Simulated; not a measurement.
# Cs2YTlF6: the cost of one run

Computed with an electronic-structure code (DFT PBE, scalar-relativistic, plane waves, PAW, unless a step's input says otherwise).

1 further run of the same task is left out (set aside as unsound or not needed).

### Step 1. Starting point

Symmetry: Fm-3m, No. 225, cubic system. The conventional cell has a = 9.808 Å, b = 9.808 Å, c = 9.808 Å, α = 90.00°, β = 90.00°, γ = 90.00°. Cs (site symmetry -43m) is surrounded by 12 F at 3.48 Å. Around Y (site symmetry m-3m) lie 6 F at 2.18 Å. Tl (site symmetry m-3m) has 6 F at 2.72 Å as nearest neighbours. Around F (site symmetry 4mm) lie 1 Y at 2.18 Å and 1 Tl at 2.72 Å.

Structure file:

```
CELL_PARAMETERS angstrom
0.00000 4.90412 4.90412
4.90412 0.00000 4.90412
4.90412 4.90412 0.00000
ATOMIC_POSITIONS crystal
Cs 0.75000 0.75000 0.75000
Cs 0.25000 0.25000 0.25000
Y 0.00000 0.00000 0.00000
Tl 0.50000 0.50000 0.50000
F 0.77742 0.22258 0.22258
F 0.22258 0.22258 0.77742
F 0.22258 0.77742 0.77742
F 0.22258 0.77742 0.22258
F 0.77742 0.22258 0.77742
F 0.77742 0.77742 0.22258
```

It goes back to an entry of the Materials Project, which need not be the stable form.

It is the result of an earlier relaxation at this level (volume 23.59 Å³/atom; gap on the mesh: 4.96 eV).

### Step 2. The reference cell

The reference gives a free energy of -31499.0470 eV, pressure 0.00 GPa, largest force 0.002 eV/Å and gap on the mesh 4.96 eV. It was computed beforehand with the settings of the runs below.

### Step 3. Relaxing from the mode frozen in at +0.15 Å

Input file input.yaml:

```yaml
crystal:
  lattice:
    - [0.0, 4.9041204833, 4.9041204833]
    - [4.9041204833, 0.0, 4.9041204833]
    - [4.9041204833, 4.9041204833, 0.0]
  atoms:
    - { symbol: Cs, position: [0.75, 0.75, 0.75] }
    - { symbol: Cs, position: [0.25, 0.25, 0.25] }
    - { symbol: "Y", position: [0.0, 0.0, 0.0] }
    - { symbol: Tl, position: [0.5, 0.5, 0.5] }
    - { symbol: F, position: [0.7927109975, 0.2378755267, 0.2072890025] }
    - { symbol: F, position: [0.2378755267, 0.2072890025, 0.7621244733] }
    - { symbol: F, position: [0.2072890025, 0.7621244733, 0.7927109975] }
    - { symbol: F, position: [0.2225822646, 0.7774177354, 0.2225822646] }
    - { symbol: F, position: [0.7774177354, 0.2225822646, 0.7774177354] }
    - { symbol: F, position: [0.7621244733, 0.7927109975, 0.2378755267] }
basis:
  ecutwfc: 420
kpoints:
  mp_grid: { grid: [4, 4, 4] }
hamiltonian:
  xc: pbe
scf:
  occupations: { method: gaussian, width: 0.05 }
output:
  forces: true
  stress: true
  eigenvalues: true
  write_density: true
  write_potential: true
  elf: true
  volumetric_format: npy
relax:
  adjacent_minimum: "off"
  f_tol: 0.01
  max_steps: 60
```

On the command line:

```console
> dft run input.yaml --threads 2 --pin off --max-ram 5120MiB --backend cpu --events-out ev --progress --plain --runs-dir out
```

What time and memory should one allow on 2 threads of Arm Neoverse V2, shared host?

About 35 s, with a peak of 0.62 GiB.
